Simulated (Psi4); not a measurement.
# HF/aug-cc-pVTZ (sweep point 2) run of CuCl (cuprous chloride), part 2 of 2

Psi4 1.11.

## 3. The doublet anion, same level

The input, job.in:

```
memory 1600 MB

molecule {
  -1 2
  Cl     0.898300    -0.345200     0.446400
  Cu    -0.868800     0.285000    -0.442400
  symmetry c1
}

set {
  basis aug-cc-pVTZ
  reference uhf
  puream true
  scf_type pk
  maxiter 100
}

E = energy("scf")
```

On the command line:

```sh
$ psi4 job.in job.out -n 1
```

job.out:

```text
Psi4 1.11 release

   => Loading Basis Set <=

    Name: AUG-CC-PVTZ
    Role: ORBITAL
    Keyword: BASIS

         ---------------------------------------------------------
                                   SCF
                              UHF Reference
                        1 Threads,   1525 MiB Core
         ---------------------------------------------------------

  ==> Geometry <==

    Molecular point group: c1
    Full point group: C_inf_v

    Geometry (in Angstrom), charge = -1, multiplicity = 2:

       Center              X                  Y                   Z               Mass
    ------------   -----------------  -----------------  -----------------  -----------------
         CL          -0.000000000000     0.000000000000     1.334460353147    34.968852682000
         CU           0.000000000000    -0.000000000000    -0.741535766791    62.929597720000

  Running in c1 symmetry.

  Rotational constants: A = ************  B =      0.17401  C =      0.17401 [cm^-1]
  Rotational constants: A = ************  B =   5216.79298  C =   5216.79298 [MHz]
  Nuclear repulsion =  125.667077291083629

  Charge       = -1
  Multiplicity = 2
  Electrons    = 47
  Nalpha       = 24
  Nbeta        = 23

  ==> Algorithm <==

  SCF Algorithm Type is PK.
  DIIS enabled.
  MOM disabled.
  Fractional occupation disabled.
  Guess Type is SAD.
  Energy threshold   = 1.00e-06
  Density threshold  = 1.00e-06
  Integral threshold = 1.00e-12

  ==> Primary Basis <==

  Basis Set: AUG-CC-PVTZ
    Blend: AUG-CC-PVTZ
    Number of shells: 41
    Number of basis functions: 143
    Number of Cartesian functions: 178
    Spherical Harmonics?: true
    Max angular momentum: 4

  ==> Integral Setup <==

  Using in-core PK algorithm.
   Calculation information:
      Number of atoms:                   2
      Number of AO shells:              41
      Number of primitives:            285
      Number of atomic orbitals:       178
      Number of basis functions:       143

      Integral cutoff                 1.00e-12
      Number of threads:                 1

  Performing in-core PK
  Using 106017912 doubles for integral storage.
  We computed 371050 shell quartets total.
  Whereas there are 371091 unique shell quartets.

  ==> DiskJK: Disk-Based J/K Matrices <==

    J tasked:                  Yes
    K tasked:                  Yes
    wK tasked:                  No
    Memory [MiB]:             1144
    Schwarz Cutoff:          1E-12

  Minimum eigenvalue in the overlap matrix is 2.3639394227E-04.
  Reciprocal condition number of the overlap matrix is 4.2911357114E-05.
    Using symmetric orthogonalization.

  ==> Pre-Iterations <==

  SCF Guess: Superposition of Atomic Densities via on-the-fly atomic UHF (no occupation information).

   -------------------------
    Irrep   Nso     Nmo
   -------------------------
     A        143     143
   -------------------------
    Total     143     143
   -------------------------

  ==> Iterations <==

                        Total Energy        Delta E     RMS |[F,P]|

   @UHF iter SAD: -2095.10199580127210   -2.09510e+03   0.00000e+00
   @UHF iter   1: -2095.71820353993826   -6.16208e-01   2.90957e-02 DIIS/ADIIS
   @UHF iter   2: -2055.23905873872309    4.04791e+01   5.41322e-02 DIIS/ADIIS
   @UHF iter   3: -2098.09482751338146   -4.28558e+01   6.96906e-03 DIIS/ADIIS
   @UHF iter   4: -2098.54082132280473   -4.45994e-01   1.15080e-03 DIIS/ADIIS
   @UHF iter   5: -2098.56045308831835   -1.96318e-02   4.90865e-04 DIIS/ADIIS
   @UHF iter   6: -2098.56468324605794   -4.23016e-03   2.48148e-04 DIIS/ADIIS
   @UHF iter   7: -2098.56659063400821   -1.90739e-03   1.84526e-04 DIIS/ADIIS
   @UHF iter   8: -2098.56758267510622   -9.92041e-04   4.43194e-05 DIIS
   @UHF iter   9: -2098.56785761137144   -2.74936e-04   4.06566e-05 DIIS
   @UHF iter  10: -2098.56793516856442   -7.75572e-05   9.21142e-06 DIIS
   @UHF iter  11: -2098.56794353281111   -8.36425e-06   7.14445e-06 DIIS
   @UHF iter  12: -2098.56794399888895   -4.66078e-07   1.69281e-06 DIIS
   @UHF iter  13: -2098.56794410486964   -1.05981e-07   5.12922e-07 DIIS
  Energy and wave function converged.

  ==> Post-Iterations <==

   @Spin Contamination Metric:   3.474108873E-03
   @S^2 Expected:                7.500000000E-01
   @S^2 Observed:                7.534741089E-01
   @S   Expected:                5.000000000E-01
   @S   Observed:                5.000000000E-01

    Orbital Energies [Eh]
    ---------------------

    Alpha Occupied:

       1A   -328.626180     2A   -104.598277     3A    -40.654387
       4A    -35.453716     5A    -35.453716     6A    -35.451699
       7A    -10.324134     8A     -7.791042     9A     -7.789736
      10A     -7.789736    11A     -4.847228    12A     -3.160672
      13A     -3.158567    14A     -3.158567    15A     -0.847326
      16A     -0.354772    17A     -0.339071    18A     -0.339071
      19A     -0.325131    20A     -0.325131    21A     -0.240081
      22A     -0.232777    23A     -0.232777    24A     -0.031391

    Alpha Virtual:

      25A      0.126942    26A      0.126942    27A      0.131292
      28A      0.150485    29A      0.230280    30A      0.237933
      31A      0.237933    32A      0.269578    33A      0.269578
      34A      0.279629    35A      0.340489    36A      0.340489
      37A      0.368162    38A      0.398142    39A      0.398142
      40A      0.404756    41A      0.468417    42A      0.488903
      43A      0.488903    44A      0.560878    45A      0.560878
      46A      0.616437    47A      0.660322    48A      0.660322
      49A      0.676808    50A      0.879409    51A      0.879409
      52A      0.900943    53A      0.900943    54A      0.973795
      55A      0.973795    56A      0.984314    57A      1.053488
      58A      1.138804    59A      1.157697    60A      1.158591
      61A      1.158591    62A      1.213462    63A      1.213462
      64A      1.375751    65A      1.375751    66A      1.381437
      67A      1.381437    68A      1.397949    69A      1.397949
      70A      1.488068    71A      1.561809    72A      1.634057
      73A      1.634057    74A      1.863674    75A      1.863674
      76A      2.018811    77A      2.018811    78A      2.089106
      79A      2.295661    80A      2.295661    81A      2.434972
      82A      2.705561    83A      2.705561    84A      2.730962
      85A      2.730962    86A      2.732184    87A      2.761476
      88A      2.761476    89A      2.875714    90A      2.875714
      91A      2.984359    92A      3.030837    93A      3.030837
      94A      3.281129    95A      3.281129    96A      3.316049
      97A      3.316049    98A      3.377775    99A      3.414284
     100A      3.414284   101A      3.834686   102A      4.641555
     103A      4.997693   104A      4.997693   105A      5.028153
     106A      5.028153   107A      5.056245   108A      5.056245
     109A      5.229465   110A      5.229465   111A      5.233437
     112A      5.665297   113A      6.549210   114A      6.731127
     115A      6.731127   116A      6.731274   117A      6.731274
     118A      6.743318   119A      6.743318   120A      6.810299
     121A      6.810299   122A      6.990647   123A      8.918328
     124A      8.918328   125A      8.985404   126A      8.985404
     127A      9.456059   128A     15.121635   129A     15.121635
     130A     15.153039   131A     15.153039   132A     15.245011
     133A     15.245011   134A     15.301451   135A     17.572351
     136A     17.572351   137A     17.574458   138A     17.574458
     139A     17.581711   140A     17.581711   141A     17.612202
     142A     17.612202   143A     17.666150

    Beta Occupied:

       1A   -328.625574     2A   -104.597900     3A    -40.654728
       4A    -35.454736     5A    -35.454736     6A    -35.451722
       7A    -10.323639     8A     -7.789660     9A     -7.789660
      10A     -7.789599    11A     -4.847018    12A     -3.162914
      13A     -3.159199    14A     -3.159199    15A     -0.844382
      16A     -0.347307    17A     -0.343084    18A     -0.343084
      19A     -0.326043    20A     -0.326043    21A     -0.234979
      22A     -0.232927    23A     -0.232927

    Beta Virtual:

      24A      0.129149    25A      0.134558    26A      0.134558
      27A      0.137957    28A      0.214778    29A      0.239399
      30A      0.259892    31A      0.259892    32A      0.275269
      33A      0.275269    34A      0.295766    35A      0.351000
      36A      0.351000    37A      0.397505    38A      0.415184
      39A      0.415184    40A      0.422000    41A      0.481810
      42A      0.501163    43A      0.501163    44A      0.562233
      45A      0.562233    46A      0.622512    47A      0.664813
      48A      0.664813    49A      0.689023    50A      0.880942
      51A      0.880942    52A      0.909115    53A      0.909115
      54A      0.985247    55A      0.985247    56A      0.992368
      57A      1.062459    58A      1.145230    59A      1.158869
      60A      1.158869    61A      1.167784    62A      1.217980
      63A      1.217980    64A      1.381134    65A      1.381134
      66A      1.381418    67A      1.381418    68A      1.400031
      69A      1.400031    70A      1.494987    71A      1.567000
      72A      1.636508    73A      1.636508    74A      1.869022
      75A      1.869022    76A      2.025513    77A      2.025513
      78A      2.091222    79A      2.301928    80A      2.301928
      81A      2.442404    82A      2.707960    83A      2.707960
      84A      2.735058    85A      2.735058    86A      2.736394
      87A      2.761760    88A      2.761760    89A      2.875561
      90A      2.875561    91A      2.986770    92A      3.032117
      93A      3.032117    94A      3.281064    95A      3.281064
      96A      3.316786    97A      3.316786    98A      3.379480
      99A      3.415480   100A      3.415480   101A      3.835746
     102A      4.647429   103A      4.997617   104A      4.997617
     105A      5.029012   106A      5.029012   107A      5.056434
     108A      5.056434   109A      5.231512   110A      5.231512
     111A      5.233638   112A      5.668019   113A      6.550136
     114A      6.731404   115A      6.731404   116A      6.732418
     117A      6.732418   118A      6.745255   119A      6.745255
     120A      6.812688   121A      6.812688   122A      6.993280
     123A      8.918066   124A      8.918066   125A      8.983920
     126A      8.983920   127A      9.457025   128A     15.121920
     129A     15.121920   130A     15.150679   131A     15.150679
     132A     15.243568   133A     15.243568   134A     15.300744
     135A     17.572377   136A     17.572377   137A     17.573566
     138A     17.573566   139A     17.580936   140A     17.580936
     141A     17.611756   142A     17.611756   143A     17.665849

    Final Occupation by Irrep:
              A
    DOCC [    23 ]
    SOCC [     1 ]
    NA   [    24 ]
    NB   [    23 ]

  @UHF Final Energy: -2098.56794410486964

   => Energetics <=

    Nuclear Repulsion Energy =            125.6670772910836291
    One-Electron Energy =               -3185.4533001323870849
    Two-Electron Energy =                 961.2182787364338310
    Total Energy =                      -2098.5679441048696390

  UHF NO Occupations:
  HONO-2 :   22  A 1.9994974
  HONO-1 :   23  A 1.9994149
  HONO-0 :   24  A 1.0000000
  LUNO+0 :   25  A 0.0005851
  LUNO+1 :   26  A 0.0005026
  LUNO+2 :   27  A 0.0005026
  LUNO+3 :   28  A 0.0000724

Computation Completed

Properties will be evaluated at   0.000000,   0.000000,   0.000000 [a0]

Properties computed using the SCF density matrix

 Multipole Moments:

 ------------------------------------------------------------------------------------
     Multipole            Electronic (a.u.)      Nuclear  (a.u.)        Total (a.u.)
 ------------------------------------------------------------------------------------

 L = 1.  Multiply by 2.5417464519 to convert [e a0] to [Debye]
 Dipole X            :         -0.0000000           -0.0000000           -0.0000000
 Dipole Y            :         -0.0000000            0.0000000           -0.0000000
 Dipole Z            :         -1.3022452            2.2323122            0.9300670
 Magnitude           :                                                    0.9300670

 ------------------------------------------------------------------------------------

	total time  =        132 seconds =       2.20 minutes

    Psi4 run time: 0:02:12.41
```

It took 2.2 min on 1 thread of AMD EPYC 7R43 (Zen 3), shared host; peak memory 2 GiB.

## 4. Summary of results

This closing draws on all 2 parts.

At HF/aug-cc-pVTZ (sweep point 2):

| quantity | value |
| --- | --- |
| singlet CuCl: total energy | -2098.54385 Eh |
| singlet CuCl: dipole moment | 6.43 D |
| singlet CuCl: HOMO energy | -10.60 eV |
| singlet CuCl: LUMO energy | -0.48 eV |
| singlet CuCl: HOMO–LUMO gap | 10.12 eV |
| doublet anion: total energy | -2098.56794 Eh |
| doublet anion: HOMO energy (highest over α and β) | -0.85 eV |
| doublet anion: LUMO energy (lowest over α and β) | 3.45 eV |
| doublet anion: ⟨S²⟩ | 0.753 |
| vertical electron affinity (to the doublet anion) | 0.656 eV |

What this shows: At fixed nuclei the extra electron is bound by 0.66 eV (15.1 kcal/mol).
